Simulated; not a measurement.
# SrAl3O2: what a guessed cell relaxes into, part 2 of 4

Aim: relax a trial structure of SrAl3O2 and see where it ends.

DFT PBE, scalar-relativistic, plane waves, PAW.

## Step 4: A loose first relaxation

input.yaml reads:

```yaml
crystal:
  lattice:
    - [4.59335719, 0.0, 0.0]
    - [-2.29667859, 3.97796401, 0.0]
    - [0.0, 0.0, 5.92463881]
  atoms:
    - { symbol: Sr, position: [0.0, 0.0, 0.0] }
    - { symbol: Al, position: [0.5, 0.0, 0.5] }
    - { symbol: Al, position: [0.0, 0.5, 0.5] }
    - { symbol: Al, position: [0.5, 0.5, 0.5] }
    - { symbol: O, position: [0.33333333, 0.66666667, 0.5] }
    - { symbol: O, position: [0.66666667, 0.33333333, 0.5] }
basis:
  ecutwfc: 420
kpoints:
  mp_grid: { grid: [6, 6, 4] }
hamiltonian:
  xc: pbe
scf:
  occupations: { method: gaussian, width: 0.1 }
  lower_state_search: "off"
output:
  forces: true
  stress: true
  eigenvalues: true
relax:
  adjacent_minimum: "off"
  f_tol: 0.04
  max_steps: 70
  cell: { stress_tol: 0.4 }
```

The run is started by

```
$ dft run input.yaml --threads 1 --pin off --max-ram 2560MiB --backend cpu --events-out ev --progress --plain --runs-dir out
```

Standard output:

```text
Warning: RAYON_NUM_THREADS=1 ignored (pool sized by the plan → 1); use --threads N
Engine: dft, x86_64-unknown-linux-gnu
Pseudopotentials: kind: paw
Pseudopotential: Sr, paw, valence charge 10, recommended cutoff 420 eV (normal), Sr.paw
Pseudopotential: Al, paw, valence charge 3, recommended cutoff 420 eV (normal), Al.paw
Pseudopotential: O, paw, valence charge 6, recommended cutoff 420 eV (normal), O.paw
Functional definition: PBE
  parameter kappa = 0.804
  parameter beta = 0.06672455060314922
  exchange = pbe_x(kappa = kappa, mu = beta*pi^2/3)
  correlation = pbe_c(beta = beta)
Crystal: 6 atoms, lattice volume = 108.256 Å³
Basis set: ecut = 420 eV, 2125 PW (Γ), exchange–correlation on 64×64×80 points (8 copies of the dense FFT grid, shifted against one another)
Bands: 22, of which v1, the nominal top of the filled ones, is band 16 counted from 1 (15 counted from 0)
Symmetry: 24 space group operations
Space group: P6/mmm (ITA 191), of the structure as read, at distance tolerance 4.8e-5 Å
k-points: 21 of 144
Non-local potential: Sr, projectors of the file, l = 0: 3, l = 1: 2, l = 2: 2
Non-local potential: Al, projectors of the file, l = 0: 2, l = 1: 2, l = 2: 1
Non-local potential: O, projectors of the file, l = 0: 2, l = 1: 2, l = 2: 1
PAW form: soft (Blöchl's): semilocal exchange-correlation on the pseudo side does not see the compensation charge
PAW one-centre angular grid: Sr, 110 points (default); XC on 64 Gauss nodes
PAW one-centre angular grid: Al, 110 points (default); XC on 64 Gauss nodes
PAW one-centre angular grid: O, 110 points (default); XC on 64 Gauss nodes
Initial density: superposition of atomic densities (neutral atoms: chi_scale 0, normalization atom), corrected by the library's trained network
Initial wavefunctions: pseudopotential atomic-orbital guess
Functional: x = pbe(κ = 0.804, μ = 0.2195149727645171), c = pbe(β = 0.06672455060314922)
SCF iter   1: F=—  HF=-6260.268534 eV  |F-HF|=—  |Δ(HF+E_count)|=         —  Δρ=3.64e-2  dr2=1.42e0  ethr=1.77e-3  ⟨swp⟩=8.7  Hψ=3213  notcnv=0
preconditioner: auto → Kerker (q_TF=auto, 2.215 Å⁻¹)  [metal: Δε(μ)=0.005 eV  Ē_g=9.950 eV  σ=0.100 eV  W_gap=0.03  n_scr=22 (ndim 8)  ℏωp=15.6 eV  f_vac=0.000  D(μ)=5.21/eV (n_scr^D=52)]
SCF iter   2: F=—  HF=-6259.951537 eV  |F-HF|=—  |Δ(HF+E_count)|=   3.17e-1  Δρ=9.38e-3  dr2=1.69e-1  ethr=1.77e-3  ⟨swp⟩=2.4  Hψ=1060  notcnv=0  defer=23
SCF iter   3: F=—  HF=-6259.932528 eV  |F-HF|=—  |Δ(HF+E_count)|=   1.90e-2  Δρ=4.00e-3  dr2=3.05e-2  ethr=5.46e-4  ⟨swp⟩=1.8  Hψ=471  notcnv=0  defer=24
SCF iter   4: F=—  HF=-6259.930553 eV  |F-HF|=—  |Δ(HF+E_count)|=   1.98e-3  Δρ=7.93e-4  dr2=1.01e-3  ethr=9.84e-5  ⟨swp⟩=2.0  Hψ=506  notcnv=0  defer=24
SCF iter   5: F=—  HF=-6259.930579 eV  |F-HF|=—  |Δ(HF+E_count)|=   2.53e-5  Δρ=1.58e-4  dr2=4.39e-5  ethr=3.25e-6  ⟨swp⟩=2.0  Hψ=511  notcnv=0  defer=24
SCF iter   6: F=—  HF=-6259.930010 eV  |F-HF|=—  |Δ(HF+E_count)|=   5.69e-4  Δρ=3.99e-5  dr2=2.32e-6  ethr=1.42e-7  ⟨swp⟩=2.9  Hψ=765  notcnv=0  defer=24
SCF iter   7: F=-6259.930010 eV  HF=-6259.930010 eV  |F-HF|=6.40e-9  |Δ(HF+E_count)|=   5.76e-8  Δρ=7.66e-6  dr2=6.49e-8  ethr=3.23e-10  ⟨swp⟩=10.3  Hψ=2832  notcnv=0
SCF 1 converged in 7 iterations: F = -6259.930010 eV  dr2 = 6.49e-8
relax step   1: F+E_penalty+E_count = -6259.93000951 eV  Δ(F+E_penalty+E_count) = +0.000e0 eV  max|allowed force component| = 1.581e-17 eV/Å  Δτ_max = 0.0000 Å  P = +128.941 GPa  Ω = 108.256 Å³  (7 SCF iters, dr2 threshold 1.00e-7 eV, accepted)
Crystal: 6 atoms, lattice volume = 119.067 Å³
Basis set: ecut = 420 eV, 2287 PW (Γ), exchange–correlation on 64×64×80 points (8 copies of the dense FFT grid, shifted against one another)
Initial density: handed on by an earlier stage of this run
Initial wavefunctions: those handed on with the density
SCF iter   1: F=—  HF=-6271.100054 eV  |F-HF|=—  |Δ(HF+E_count)|=         —  Δρ=4.04e-2  dr2=1.41e0  ethr=3.10e-3  ⟨swp⟩=8.5  Hψ=2546  notcnv=0
preconditioner: auto → Kerker (q_TF=auto, 2.180 Å⁻¹)  [metal: Δε(μ)=0.098 eV  Ē_g=9.423 eV  σ=0.100 eV  W_gap=0.49  n_scr=22 (ndim 8)  ℏωp=14.8 eV  f_vac=0.000  D(μ)=2.33/eV (n_scr^D=20)]
SCF iter   2: F=—  HF=-6270.618100 eV  |F-HF|=—  |Δ(HF+E_count)|=   4.82e-1  Δρ=8.02e-3  dr2=6.80e-2  ethr=3.10e-3  ⟨swp⟩=2.2  Hψ=1052  notcnv=0  defer=18
SCF iter   3: F=—  HF=-6270.589612 eV  |F-HF|=—  |Δ(HF+E_count)|=   2.85e-2  Δρ=4.06e-3  dr2=2.30e-2  ethr=2.19e-4  ⟨swp⟩=1.2  Hψ=476  notcnv=0  defer=20
SCF iter   4: F=—  HF=-6270.580528 eV  |F-HF|=—  |Δ(HF+E_count)|=   9.08e-3  Δρ=6.49e-4  dr2=1.81e-3  ethr=7.42e-5  ⟨swp⟩=2.0  Hψ=504  notcnv=0  defer=20
SCF iter   5: F=—  HF=-6270.580017 eV  |F-HF|=—  |Δ(HF+E_count)|=   5.11e-4  Δρ=1.69e-4  dr2=8.90e-5  ethr=5.83e-6  ⟨swp⟩=2.0  Hψ=513  notcnv=0  defer=20
SCF iter   6: F=—  HF=-6270.579537 eV  |F-HF|=—  |Δ(HF+E_count)|=   4.80e-4  Δρ=4.47e-5  dr2=5.54e-6  ethr=2.87e-7  ⟨swp⟩=2.5  Hψ=643  notcnv=0  defer=23
SCF iter   7: F=-6270.579536 eV  HF=-6270.579536 eV  |F-HF|=1.04e-7  |Δ(HF+E_count)|=   8.95e-7  Δρ=1.18e-5  dr2=3.22e-7  ethr=1.94e-9  ⟨swp⟩=11.0  Hψ=2574  notcnv=0
SCF 2 converged in 7 iterations: F = -6270.579536 eV  dr2 = 3.22e-7
relax step   2: F+E_penalty+E_count = -6270.57953627 eV  Δ(F+E_penalty+E_count) = -1.065e1 eV  max|allowed force component| = 1.288e-16 eV/Å  Δτ_max = 0.0000 Å  P = +84.686 GPa  Ω = 119.067 Å³  energy of the carried Pulay correction = -7.479e-3 eV  (7 SCF iters, dr2 threshold 6.00e-7 eV, accepted)
Crystal: 6 atoms, lattice volume = 130.162 Å³
Basis set: ecut = 420 eV, 2557 PW (Γ), exchange–correlation on 64×64×80 points (8 copies of the dense FFT grid, shifted against one another)
SCF iter   1: F=—  HF=-6278.232748 eV  |F-HF|=—  |Δ(HF+E_count)|=         —  Δρ=3.22e-2  dr2=1.01e0  ethr=3.10e-3  ⟨swp⟩=7.9  Hψ=2400  notcnv=0
preconditioner: auto → Resta (q_TF=auto, 2.148 Å⁻¹)  ε∞=3.5  [insulator: Δε(μ)=0.114 eV  Ē_g=8.956 eV  σ=0.100 eV  W_gap=0.56  n_scr=22 (ndim 8)  ℏωp=14.2 eV  f_vac=0.000  D(μ)=2.25/eV (n_scr^D=8)  ε∞_Penn≈3.5]
SCF iter   2: F=—  HF=-6277.901049 eV  |F-HF|=—  |Δ(HF+E_count)|=   3.32e-1  Δρ=6.60e-3  dr2=5.49e-2  ethr=3.10e-3  ⟨swp⟩=2.2  Hψ=1056  notcnv=0  defer=11
preconditioner: auto → Kerker (q_TF=auto, 2.148 Å⁻¹)  [metal: Δε(μ)=0.046 eV  Ē_g=9.411 eV  σ=0.100 eV  W_gap=0.25  n_scr=22 (ndim 8)  ℏωp=14.2 eV  f_vac=0.000  D(μ)=2.51/eV (n_scr^D=20)]
SCF iter   3: F=—  HF=-6277.885580 eV  |F-HF|=—  |Δ(HF+E_count)|=   1.55e-2  Δρ=3.31e-3  dr2=2.39e-2  ethr=1.77e-4  ⟨swp⟩=1.1  Hψ=447  notcnv=0  defer=13
SCF iter   4: F=—  HF=-6277.876420 eV  |F-HF|=—  |Δ(HF+E_count)|=   9.16e-3  Δρ=6.64e-4  dr2=2.49e-3  ethr=7.72e-5  ⟨swp⟩=2.0  Hψ=492  notcnv=0  defer=13
SCF iter   5: F=—  HF=-6277.875576 eV  |F-HF|=—  |Δ(HF+E_count)|=   8.43e-4  Δρ=1.71e-4  dr2=8.73e-5  ethr=8.02e-6  ⟨swp⟩=2.0  Hψ=521  notcnv=0  defer=13
SCF iter   6: F=—  HF=-6277.875306 eV  |F-HF|=—  |Δ(HF+E_count)|=   2.70e-4  Δρ=5.72e-5  dr2=5.03e-6  ethr=2.82e-7  ⟨swp⟩=2.8  Hψ=779  notcnv=0  defer=16
SCF iter   7: F=-6277.875306 eV  HF=-6277.875306 eV  |F-HF|=1.78e-7  |Δ(HF+E_count)|=   8.03e-7  Δρ=1.30e-5  dr2=4.83e-7  ethr=1.94e-9  ⟨swp⟩=11.0  Hψ=2671  notcnv=0
SCF 3 converged in 7 iterations: F = -6277.875306 eV  dr2 = 4.83e-7
relax step   3: F+E_penalty+E_count = -6277.87530552 eV  Δ(F+E_penalty+E_count) = -7.296e0 eV  max|allowed force component| = 3.932e-17 eV/Å  Δτ_max = 0.0000 Å  P = +54.159 GPa  Ω = 130.162 Å³  energy of the carried Pulay correction = -1.431e-2 eV  (7 SCF iters, dr2 threshold 6.00e-7 eV, accepted)
[... from here on, the SCF cycles and remarks between the steps are left out ...]
relax step   4: F+E_penalty+E_count = -6282.78617561 eV  Δ(F+E_penalty+E_count) = -4.911e0 eV  max|allowed force component| = 4.934e-17 eV/Å  Δτ_max = 0.0000 Å  P = +32.330 GPa  Ω = 141.614 Å³  energy of the carried Pulay correction = -2.056e-2 eV  (7 SCF iters, dr2 threshold 6.00e-7 eV, accepted)
relax step   5: F+E_penalty+E_count = -6285.74506115 eV  Δ(F+E_penalty+E_count) = -2.959e0 eV  max|allowed force component| = 6.322e-17 eV/Å  Δτ_max = 0.0000 Å  P = +17.201 GPa  Ω = 152.235 Å³  energy of the carried Pulay correction = -2.556e-2 eV  (7 SCF iters, dr2 threshold 6.00e-7 eV, accepted)
relax step   6: F+E_penalty+E_count = -6287.40698412 eV  Δ(F+E_penalty+E_count) = -1.662e0 eV  max|allowed force component| = 1.185e-16 eV/Å  Δτ_max = 0.0000 Å  P = +6.531 GPa  Ω = 159.482 Å³  energy of the carried Pulay correction = -2.786e-2 eV  (7 SCF iters, dr2 threshold 6.00e-7 eV, accepted)
relax step   7: F+E_penalty+E_count = -6288.05312790 eV  Δ(F+E_penalty+E_count) = -6.461e-1 eV  max|allowed force component| = 6.399e-17 eV/Å  Δτ_max = 0.0000 Å  P = +1.600 GPa  Ω = 158.870 Å³  energy of the carried Pulay correction = -2.594e-2 eV  (7 SCF iters, dr2 threshold 6.00e-7 eV, accepted)
relax step   8: F+E_penalty+E_count = -6288.39572931 eV  Δ(F+E_penalty+E_count) = -3.426e-1 eV  max|allowed force component| = 5.744e-17 eV/Å  Δτ_max = 0.0000 Å  P = -0.306 GPa  Ω = 153.890 Å³  energy of the carried Pulay correction = -2.200e-2 eV  (7 SCF iters, dr2 threshold 6.00e-7 eV, accepted)
relax step   9: F+E_penalty+E_count = -6288.68328610 eV  Δ(F+E_penalty+E_count) = -2.876e-1 eV  max|allowed force component| = 2.236e-17 eV/Å  Δτ_max = 0.0000 Å  P = -0.844 GPa  Ω = 146.965 Å³  energy of the carried Pulay correction = -1.705e-2 eV  (7 SCF iters, dr2 threshold 6.00e-7 eV, accepted)
relax step  10: F+E_penalty+E_count = -6288.97608989 eV  Δ(F+E_penalty+E_count) = -2.928e-1 eV  max|allowed force component| = 2.144e-17 eV/Å  Δτ_max = 0.0000 Å  P = -1.041 GPa  Ω = 139.447 Å³  energy of the carried Pulay correction = -1.160e-2 eV  (7 SCF iters, dr2 threshold 6.00e-7 eV, accepted)
relax step  11: F+E_penalty+E_count = -6289.23120952 eV  Δ(F+E_penalty+E_count) = -2.551e-1 eV  max|allowed force component| = 9.637e-18 eV/Å  Δτ_max = 0.0000 Å  P = -0.890 GPa  Ω = 131.503 Å³  energy of the carried Pulay correction = -5.659e-3 eV  (7 SCF iters, dr2 threshold 6.00e-7 eV, accepted)
relax step  12: F+E_penalty+E_count = -6289.40911807 eV  Δ(F+E_penalty+E_count) = -1.779e-1 eV  max|allowed force component| = 1.253e-17 eV/Å  Δτ_max = 0.0000 Å  P = -0.373 GPa  Ω = 123.269 Å³  energy of the carried Pulay correction = +7.708e-4 eV  (7 SCF iters, dr2 threshold 6.00e-7 eV, accepted)
relax step  13: F+E_penalty+E_count = -6289.50340166 eV  Δ(F+E_penalty+E_count) = -9.428e-2 eV  max|allowed force component| = 1.099e-17 eV/Å  Δτ_max = 0.0000 Å  P = -0.006 GPa  Ω = 115.037 Å³  energy of the carried Pulay correction = +7.585e-3 eV  (6 SCF iters, dr2 threshold 6.00e-7 eV, accepted)
relax step  14: F+E_penalty+E_count = -6289.54454266 eV  Δ(F+E_penalty+E_count) = -4.114e-2 eV  max|allowed force component| = 2.776e-17 eV/Å  Δτ_max = 0.0000 Å  P = +0.247 GPa  Ω = 106.913 Å³  energy of the carried Pulay correction = +1.477e-2 eV  (6 SCF iters, dr2 threshold 6.00e-7 eV, accepted)
relax step  15: F+E_penalty+E_count = -6289.54269119 eV  Δ(F+E_penalty+E_count) = +1.851e-3 eV  max|allowed force component| = 5.166e-17 eV/Å  Δτ_max = 0.0000 Å  P = -0.344 GPa  Ω = 110.696 Å³  energy of the carried Pulay correction = +1.142e-2 eV  (6 SCF iters, dr2 threshold 6.00e-7 eV, accepted)
relax step  16: F+E_penalty+E_count = -6289.54875429 eV  Δ(F+E_penalty+E_count) = -6.063e-3 eV  max|allowed force component| = 2.005e-17 eV/Å  Δτ_max = 0.0000 Å  P = +0.311 GPa  Ω = 108.449 Å³  energy of the carried Pulay correction = +1.335e-2 eV  (6 SCF iters, dr2 threshold 6.00e-7 eV, accepted)
relax step  17: F+E_penalty+E_count = -6289.54877108 eV  Δ(F+E_penalty+E_count) = -1.678e-5 eV  max|allowed force component| = 6.553e-18 eV/Å  Δτ_max = 0.0000 Å  P = +0.001 GPa  Ω = 108.792 Å³  energy of the carried Pulay correction = +1.308e-2 eV  (5 SCF iters, dr2 threshold 4.26e-7 eV, accepted)
relax step  18: F+E_penalty+E_count = -6291.14382267 eV  Δ(F+E_penalty+E_count) = -1.595e0 eV  max|allowed force component| = 1.889e-17 eV/Å  Δτ_max = 0.0000 Å  P = +9.942 GPa  Ω = 108.792 Å³  stress off target by 1.46e1 GPa  SCF on the basis re-selected at this cell (its energy is not comparable with the rows above)  (7 SCF iters)
relax step  19: F+E_penalty+E_count = -6291.55669972 eV  Δ(F+E_penalty+E_count) = -4.129e-1 eV  max|allowed force component| = 3.624e-17 eV/Å  Δτ_max = 0.0000 Å  P = +1.834 GPa  Ω = 116.578 Å³  energy of the carried Pulay correction = -1.467e-2 eV  (7 SCF iters, dr2 threshold 6.00e-7 eV, accepted)
relax step  20: F+E_penalty+E_count = -6291.56305495 eV  Δ(F+E_penalty+E_count) = -6.355e-3 eV  max|allowed force component| = 1.696e-17 eV/Å  Δτ_max = 0.0000 Å  P = -0.759 GPa  Ω = 120.350 Å³  energy of the carried Pulay correction = -2.503e-2 eV  (6 SCF iters, dr2 threshold 6.00e-7 eV, accepted)
relax step  21: F+E_penalty+E_count = -6291.57096123 eV  Δ(F+E_penalty+E_count) = -7.906e-3 eV  max|allowed force component| = 1.927e-17 eV/Å  Δτ_max = 0.0000 Å  P = -0.021 GPa  Ω = 118.874 Å³  energy of the carried Pulay correction = -2.067e-2 eV  (6 SCF iters, dr2 threshold 6.00e-7 eV, accepted)
iter 1 solved again at ethr=1.83e-6 eV; its pass at ethr=3.10e-3 eV (dr2=5.66e-4 eV) is discarded
SCF iter   1: F=—  HF=-6291.598304 eV  |F-HF|=—  |Δ(HF+E_count)|=         —  Δρ=6.98e-4  dr2=9.54e-5  ethr=1.83e-6  ⟨swp⟩=2.9  Hψ=4053  notcnv=0
preconditioner: auto → Kerker (q_TF=auto, 2.181 Å⁻¹)  [metal: Δε(μ)=0.021 eV  Ē_g=6.814 eV  σ=0.100 eV  W_gap=0.12  n_scr=14 (ndim 8)  ℏωp=14.8 eV  f_vac=0.000  D(μ)=5.84/eV (n_scr^D=56)]
SCF iter   2: F=—  HF=-6291.598389 eV  |F-HF|=—  |Δ(HF+E_count)|=   8.54e-5  Δρ=3.29e-4  dr2=1.57e-5  ethr=3.08e-7  ⟨swp⟩=2.0  Hψ=710  notcnv=0
SCF iter   3: F=—  HF=-6291.598451 eV  |F-HF|=—  |Δ(HF+E_count)|=   6.21e-5  Δρ=6.56e-5  dr2=8.45e-7  ethr=5.05e-8  ⟨swp⟩=2.0  Hψ=703  notcnv=0
SCF iter   4: F=—  HF=-6291.598456 eV  |F-HF|=—  |Δ(HF+E_count)|=   4.98e-6  Δρ=2.84e-6  dr2=5.42e-9  ethr=2.73e-9  ⟨swp⟩=2.0  Hψ=727  notcnv=0
iter 5 did not close the SCF: its close was put off for the readings that it lacked (scf_convergence_deferred on its scf_iter line)
SCF iter   5: F=-6291.598456 eV  HF=-6291.598456 eV  |F-HF|=1.44e-10  |Δ(HF+E_count)|=   6.66e-9  Δρ=6.40e-7  dr2=5.63e-10  ethr=1.75e-11  ⟨swp⟩=2.2  Hψ=684  notcnv=0
SCF iter   6: F=-6291.598456 eV  HF=-6291.598456 eV  |F-HF|=2.36e-11  |Δ(HF+E_count)|=  2.46e-11  Δρ=1.56e-7  dr2=4.29e-11  ethr=1.82e-12  ⟨swp⟩=3.0  Hψ=1823  notcnv=0
SCF 22 converged in 6 iterations: F = -6291.598456 eV  dr2 = 4.29e-11
relax step  22: F+E_penalty+E_count = -6291.59845609 eV  Δ(F+E_penalty+E_count) = -2.749e-2 eV  max|allowed force component| = 2.756e-17 eV/Å  Δτ_max = 0.0000 Å  P = +0.097 GPa  Ω = 118.874 Å³  stress off target by 1.71e-1 GPa  SCF on the basis re-selected at this cell (its energy is not comparable with the rows above)  (6 SCF iters)
basis re-selected at this cell: Δ(F+E_penalty+E_count) = -2.749e-2 eV, ΔP = +0.118 GPa vs the last step (what re-selecting the basis moved, of the pressure what is left beyond the Pulay correction that the steps carried, after the strain that the cell walked since its last selection, with what the two solves' SCF thresholds leave and, on support functions, any second-order correction that the steps lacked; it is no measure of the basis error at this ecutwfc). This SCF's stress stands 1.71e-1 GPa from its target on what of the cell is left free (relax.cell.stress_tol is 4.00e-1 GPa) and its largest allowed force component is 2.76e-17 eV/Å (relax.f_tol is 4.00e-2 eV/Å): within both
SCF converged after 6 iterations
Free energy (F): -6291.598456 eV
Harris-Foulkes:  -6291.598456 eV  (|F-HF|=2.36e-11)
Internal energy: -6291.569250 eV  (E = F + TS)
E sigma→0 (E₀):  -6291.583853 eV
Entropy (-TS):   -0.029206 eV (-4.868 meV/atom)
Fermi energy:    6.178987 eV
--- Per-component energies (eV) ---
  E_band       = -145.797290
  E_kinetic    = 665.803441
  E_local      = -1681.727684  (includes V_loc(G=0)·N_el)
  E_nonlocal   = 327.346612
  E_hartree    = 549.603096
  E_xc         = -437.419031
  E_vxc        = -433.787567  (∫ρ·V_xc dr)
  E_paw        = -4412.341263  (= ΣΔE_a)
  E_vpaw       = -122.643334  (= ΣTr[D̂ρ^β])
  E_aug_tail   = 0.004880  (compensation charges beyond the density's cutoff)
  E_ewald      = -1302.839302
  E_smearing   = -0.029206  (= −TS)
  E_closure    = -0.000000  (closes the sum)
  Σ components = -6291.598456   (vs F -6291.598456, Δ=0.00e0)
--- Forces (eV/Å), atoms counted from 1 ---
  atom   1  Sr    -0.00000000    -0.00000000     0.00000000
  atom   2  Al     0.00000000    -0.00000000     0.00000000
  atom   3  Al    -0.00000000     0.00000000     0.00000000
  atom   4  Al    -0.00000000     0.00000000     0.00000000
  atom   5  O     -0.00000000    -0.00000000    -0.00000000
  atom   6  O      0.00000000     0.00000000     0.00000000
  max |Σ_I F_I| component: 2.31e-18 eV/Å
--- Stress (GPa, compression-positive) ---
        0.171498       0.000000      -0.000000
        0.000000       0.171498      -0.000000
       -0.000000      -0.000000      -0.050786
  P = ⅓ Tr σ = 0.0974 GPa (0.974 kbar)
--- Band table (eV; the first three rows and the last of 21) ---
  k-point 0: bands = ["-29.1266", "-13.9288", "-13.6506", "-11.1744", "-11.1744", "-10.8170", "-1.5668", "-1.5668", "-0.3303", "-0.3303", "1.3966", "2.1329", "2.3281", "5.9204", "5.9204", "6.1502", "6.1502", "6.8716", "10.4385", "10.7804", "10.7804", "11.0812"]
  k-point 1: bands = ["-29.0806", "-13.8598", "-13.5938", "-11.2968", "-11.1086", "-11.1086", "-1.2902", "-1.2902", "-0.2206", "-0.2206", "0.7195", "1.7048", "3.0145", "5.9665", "5.9665", "6.1151", "6.1151", "8.0583", "10.3993", "10.3993", "10.4699", "10.5735"]
  k-point 2: bands = ["-29.0338", "-13.7893", "-13.5358", "-11.7350", "-11.0413", "-11.0413", "-0.9763", "-0.9763", "-0.1063", "-0.1063", "0.1740", "1.1680", "4.4705", "5.9794", "5.9794", "5.9811", "5.9811", "6.4503", "9.0774", "9.0774", "9.7583", "9.7583"]
  k-point 20: bands = ["-29.0338", "-13.6631", "-13.6631", "-11.7397", "-11.0431", "-11.0431", "-1.1311", "-0.6051", "-0.6051", "0.1094", "0.6617", "0.6617", "5.4423", "5.4423", "5.5477", "6.7203", "6.7203", "6.8217", "8.5898", "8.5898", "9.4453", "9.4453"]
--- Relaxed structure (20 steps of the walk, 20 accepted, 2 SCFs on fresh bases) ---
  F+E_penalty+E_count = -6291.59845609 eV   max|allowed force component| = 2.756e-17 eV/Å   (the final SCF, on the basis selected at the relaxed cell)
  cell:  # Å, volume = 118.8737 Å³
    - [6.392587614739138, -4.017499566821639e-9, -3.51482808068043e-18]
    - [-3.1962938038903115, 5.536143272290612, 1.7574140384272294e-18]
    - [-4.5335222168683575e-18, 1.3217703907772123e-32, 3.3589357439727636]
  atoms:
    - { symbol: Sr, position: [-1.849403248171337e-36, -1.5527619055506494e-35, 9.08817794950642e-37] }
    - { symbol: Al, position: [0.49999999999999994, 2.5732119924424897e-28, 0.5] }
    - { symbol: Al, position: [2.8110167722279164e-17, 0.5, 0.5] }
    - { symbol: Al, position: [0.4999999999999999, 0.49999999999999994, 0.5] }
    - { symbol: O, position: [0.3333333333333333, 0.6666666666666666, 0.5] }
    - { symbol: O, position: [0.6666666666666664, 0.3333333333333333, 0.5] }
```

Run time: 2 min. Hardware: 1 thread of Intel Xeon at 2.70GHz, shared host; peak memory 0.41 GiB.

Relaxation path:

| step | E - E(step 1) (eV/cell) | largest force component (eV/Å) | pressure (GPa) | volume (Å³) |
| --- | --- | --- | --- | --- |
| 1 | 0.0000 | 0.0000 | 128.94 | 108.26 |
| 2 | -10.6495 | 0.0000 | 84.69 | 119.07 |
| 3 | -17.9453 | 0.0000 | 54.16 | 130.16 |
| 4 | -22.8562 | 0.0000 | 32.33 | 141.61 |
| 5 | -25.8151 | 0.0000 | 17.20 | 152.23 |
| 6 | -27.4770 | 0.0000 | 6.53 | 159.48 |
| 7 | -28.1231 | 0.0000 | 1.60 | 158.87 |
| 8 | -28.4657 | 0.0000 | -0.31 | 153.89 |
| 9 | -28.7533 | 0.0000 | -0.84 | 146.97 |
| 10 | -29.0461 | 0.0000 | -1.04 | 139.45 |
| 11 | -29.3012 | 0.0000 | -0.89 | 131.50 |
| 12 | -29.4791 | 0.0000 | -0.37 | 123.27 |
| 13 | -29.5734 | 0.0000 | -0.01 | 115.04 |
| 14 | -29.6145 | 0.0000 | 0.25 | 106.91 |
| 15 | -29.6127 | 0.0000 | -0.34 | 110.70 |
| 16 | -29.6187 | 0.0000 | 0.31 | 108.45 |
| 17 | -29.6188 | 0.0000 | 0.00 | 108.79 |
| 18 | -31.2138 | 0.0000 | 9.94 | 108.79 |
| 19 | -31.6267 | 0.0000 | 1.83 | 116.58 |
| 20 | -31.6330 | 0.0000 | -0.76 | 120.35 |
| 21 | -31.6410 | 0.0000 | -0.02 | 118.87 |
| 22 | -31.6684 | 0.0000 | 0.10 | 118.87 |

Step 1 is the start. Steps 18, 22 each repeat the geometry before them on a plane-wave basis chosen anew, so the energy can jump there without any move. The walk judges its steps with a correction for the finite basis (Pulay term) that this column leaves out, so accepted steps can climb here and lower ones be refused.

|  | before | after | change |
| --- | --- | --- | --- |
| a (Å) | 4.593 | 6.393 | +39.2 % |
| b (Å) | 4.593 | 6.393 | +39.2 % |
| c (Å) | 5.925 | 3.359 | -43.3 % |
| volume (Å³/atom) | 18.04 | 19.81 | +9.8 % |
| shortest distance (Å) | 1.326 | 1.845 | +39.2 % |
| space group (0.01 Å) | P6/mmm | P6/mmm | same |

Forces and stress were held to the start's 24 operations: a distortion of lower symmetry was not tested.

(Part 2 of 4 ends here.)
